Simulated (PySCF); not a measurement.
# C₆H₇S+: a tour of settings, part 2 of 2

PySCF 2.14.0. Atoms count from 0.

## (5) Nuclear shieldings: PBE0/pcSseg-1

The job: settings as JSON, then the geometry in Å.

```
{"job": {"kind": "nmr", "xc": "PBE0", "basis": "pcSseg-1", "pop": false}, "charge": 1, "multiplicity": 1}
C      1.960656    -0.167938     0.126650
C      0.492033    -0.040715     0.039266
C     -0.092143     1.224481    -0.132430
C     -1.438707     1.439885    -0.224605
S     -2.620939     0.226779    -0.143661
C     -1.678745    -1.171155     0.040180
C     -0.313856    -1.188305     0.109804
H      2.369297    -0.305431    -0.877879
H      2.416783     0.728806     0.538599
H      2.253042    -1.035231     0.713413
H      0.562728     2.083443    -0.194486
H     -1.835055     2.436849    -0.353131
H     -2.250323    -2.085649     0.107001
H      0.174551    -2.146292     0.229113
```

Method: GIAO PBE0/pcSseg-1 NMR shielding, non-relativistic, gas phase.

What it wrote:

```text
coarse grid: 12480 points
cycle   1  E = -630.2349594183  dE =  1.443e+00  |g| = 3.125e-01  |ddm| = 3.753e+00
cycle   2  E = -630.2157868780  dE =  1.917e-02  |g| = 3.990e-01  |ddm| = 7.595e-01
cycle   3  E = -630.2589301829  dE = -4.314e-02  |g| = 9.904e-02  |ddm| = 4.771e-01
cycle   4  E = -630.2616033362  dE = -2.673e-03  |g| = 3.082e-02  |ddm| = 1.281e-01
cycle   5  E = -630.2618321234  dE = -2.288e-04  |g| = 4.687e-03  |ddm| = 2.780e-02
cycle   6  E = -630.2618369817  dE = -4.858e-06  |g| = 2.023e-03  |ddm| = 7.369e-03
final grid: 116600 points
cycle   7  E = -630.3061542151  dE = -2.363e-05  |g| = 1.015e-02  |ddm| = 3.888e-02
cycle   8  E = -630.3061207735  dE =  3.344e-05  |g| = 1.475e-02  |ddm| = 2.692e-02
cycle   9  E = -630.3061803319  dE = -5.956e-05  |g| = 1.747e-03  |ddm| = 1.874e-02
cycle  10  E = -630.3061812298  dE = -8.980e-07  |g| = 4.541e-04  |ddm| = 2.156e-03
cycle  11  E = -630.3061812812  dE = -5.131e-08  |g| = 1.015e-04  |ddm| = 5.124e-04
cycle  12  E = -630.3061812835  dE = -2.343e-09  |g| = 2.264e-05  |ddm| = 1.082e-04
cycle  13  E = -630.3061812836  dE = -1.417e-10  |g| = 5.826e-06  |ddm| = 3.868e-05
converged SCF energy = -630.3061812836

GIAO shielding tensors (ppm)
atom      isotropic    diamagn.    paramagn.     s11        s22        s33       span
  0 C      156.328     245.691     -89.364    143.320    143.709    181.954     38.634
  1 C        6.937     262.419    -255.482    -83.463    -80.670    184.945    268.409
  2 C       42.276     251.875    -209.599    -65.746     19.077    173.496    239.241
  3 C       21.647     262.005    -240.358   -104.933     -2.066    171.940    276.872
  4 S      172.280    1055.010    -882.730   -110.280     18.150    608.970    719.249
  5 C       21.662     262.005    -240.343   -104.907     -2.054    171.948    276.854
  6 C       42.225     251.907    -209.682    -65.833     19.123    173.385    239.218
  7 H       28.049      26.953       1.095     24.612     25.482     34.053      9.441
  8 H       28.340      28.115       0.225     23.280     27.721     34.020     10.741
  9 H       28.340      28.123       0.217     23.274     27.731     34.014     10.739
 10 H       22.652      31.217      -8.565     18.512     21.930     27.514      9.002
 11 H       22.031      28.109      -6.078     18.513     21.325     26.255      7.742
 12 H       22.032      28.112      -6.080     18.515     21.328     26.253      7.738
 13 H       22.652      31.229      -8.577     18.511     21.923     27.521      9.009
```

Run time: 15 s. Hardware: 1 thread of Arm Neoverse V1, shared host; peak memory 0.76 GiB.

This run: δ C1 180.0, C3 165.3, C2 144.7, C0 30.6, H11 9.69, H10 9.07 ppm (means over like atoms).

## (6) J couplings: B97-D/cc-pVDZ

Settings changed since step 5:

```diff
@@ -1,2 +1,2 @@
-{"job": {"kind": "nmr", "xc": "PBE0", "basis": "pcSseg-1", "pop": false}, "charge": 1, "multiplicity": 1}
+{"job": {"kind": "j", "xc": "B97-D", "basis": "cc-pVDZ", "scf": {"diis": false, "aux": "cc-pvdz-ri", "max_cycle": 89}}, "charge": 1, "multiplicity": 1}
 C      1.960656    -0.167938     0.126650
```

With the program's defaults for keys left out, this is: B97-D/cc-pVDZ indirect spin-spin coupling, non-relativistic, gas phase.

What it wrote:

```text
final grid: 116600 points
cycle   1  E = -630.6427634566  dE =  1.181e+00  |g| = 3.909e-01  |ddm| = 7.926e+00
cycle   2  E = -630.5061776186  dE =  1.366e-01  |g| = 7.381e-01  |ddm| = 2.170e+00
cycle   3  E = -629.4197992805  dE =  1.086e+00  |g| = 1.901e+00  |ddm| = 4.444e+00
cycle   4  E = -608.4297103339  dE =  2.099e+01  |g| = 6.590e+00  |ddm| = 2.866e+01
cycle   5  E = -545.3486806612  dE =  6.308e+01  |g| = 1.245e+01  |ddm| = 4.423e+01
cycle   6  E = -523.7563457860  dE =  2.159e+01  |g| = 9.913e+00  |ddm| = 6.079e+01
cycle   7  E = -333.5260837933  dE =  1.902e+02  |g| = 1.693e+01  |ddm| = 8.071e+01
cycle   8  E = -419.6623144125  dE = -8.614e+01  |g| = 9.077e+00  |ddm| = 1.714e+02
cycle   9  E = -291.0057005703  dE =  1.287e+02  |g| = 1.762e+01  |ddm| = 1.886e+02
cycle  10  E = -420.7442691935  dE = -1.297e+02  |g| = 9.038e+00  |ddm| = 1.884e+02
[... 69 cycles left out ...]
cycle  80  E = -420.7732189047  dE = -1.305e+02  |g| = 9.037e+00  |ddm| = 1.884e+02
cycle  81  E = -290.2806620366  dE =  1.305e+02  |g| = 1.755e+01  |ddm| = 1.884e+02
cycle  82  E = -420.7732189047  dE = -1.305e+02  |g| = 9.037e+00  |ddm| = 1.884e+02
cycle  83  E = -290.2806620366  dE =  1.305e+02  |g| = 1.755e+01  |ddm| = 1.884e+02
cycle  84  E = -420.7732189047  dE = -1.305e+02  |g| = 9.037e+00  |ddm| = 1.884e+02
cycle  85  E = -290.2806620366  dE =  1.305e+02  |g| = 1.755e+01  |ddm| = 1.884e+02
cycle  86  E = -420.7732189047  dE = -1.305e+02  |g| = 9.037e+00  |ddm| = 1.884e+02
cycle  87  E = -290.2806620366  dE =  1.305e+02  |g| = 1.755e+01  |ddm| = 1.884e+02
cycle  88  E = -420.7732189046  dE = -1.305e+02  |g| = 9.037e+00  |ddm| = 1.884e+02
cycle  89  E = -290.2806620366  dE =  1.305e+02  |g| = 1.755e+01  |ddm| = 1.884e+02
SCF not converged, last energy = -290.2806620366
```

Wall time 79 s (1 thread of Arm Neoverse V1, shared host); peak memory 0.49 GiB.

**What went wrong.** The SCF swings between two densities 130.49 Eh apart: plain iteration without DIIS overshoots. Cure: turn DIIS on. Numbers printed on the way are no properties of the molecule.

## (7) What came out

What follows sums up all 2 parts.

```
                                                               quantity                                            value
13C shifts against TMS (PBE0/pcSseg-1, means over atoms taken as alike)                    180.0, 165.3, 144.7, 30.6 ppm
 1H shifts against TMS (PBE0/pcSseg-1, means over atoms taken as alike)                             9.69, 9.07, 3.47 ppm
                                 33S shifts against CS2 (PBE0/pcSseg-1)                                          331 ppm
                                        lowest singlet (PBE0/def2-SVPD)                      5.05 eV (245 nm), f = 0.038
                               brightest single state of those computed                      state 2, 5.16 eV, f = 0.203
                                                         lowest triplet                                          3.49 eV
                            largest coupling of the table (WP04/STO-3G)                         1J(C,H) C3–H11, 141.0 Hz
                                          property runs in this session  5, of which 1 failed and 1 gave unsound results
```

In words: Single values in the summary come from the first run of each kind that ended normally (PBE0/pcSseg-1; PBE0/def2-SVPD; WP04/STO-3G), which need not be the best level. A minimal basis gives no usable values, so read them as a test of settings alone. At PBE0/pcSseg-1: The largest span, 719 ppm, is at S4, where the paramagnetic term is -883 ppm. NICS(1)zz of -24 ppm above the planar ring from C1 marks a diatropic (aromatic) ring current. The lowest singlet, at 5.05 eV, is HOMO−1→LUMO 0.82, HOMO→LUMO+1 0.16 and is weak; of the 6 states computed, the strongest absorption comes from state 2 at 5.16 eV. The lowest triplet lies 1.56 eV below the lowest singlet (triplets in Tamm-Dancoff, singlets in full TDDFT). Of the pairs tabulated at WP04/STO-3G, C3–H11 (mean over like pairs) couples most strongly (141.0 Hz; Fermi contact 140.8 Hz). Couplings from bases without tight functions are rough.
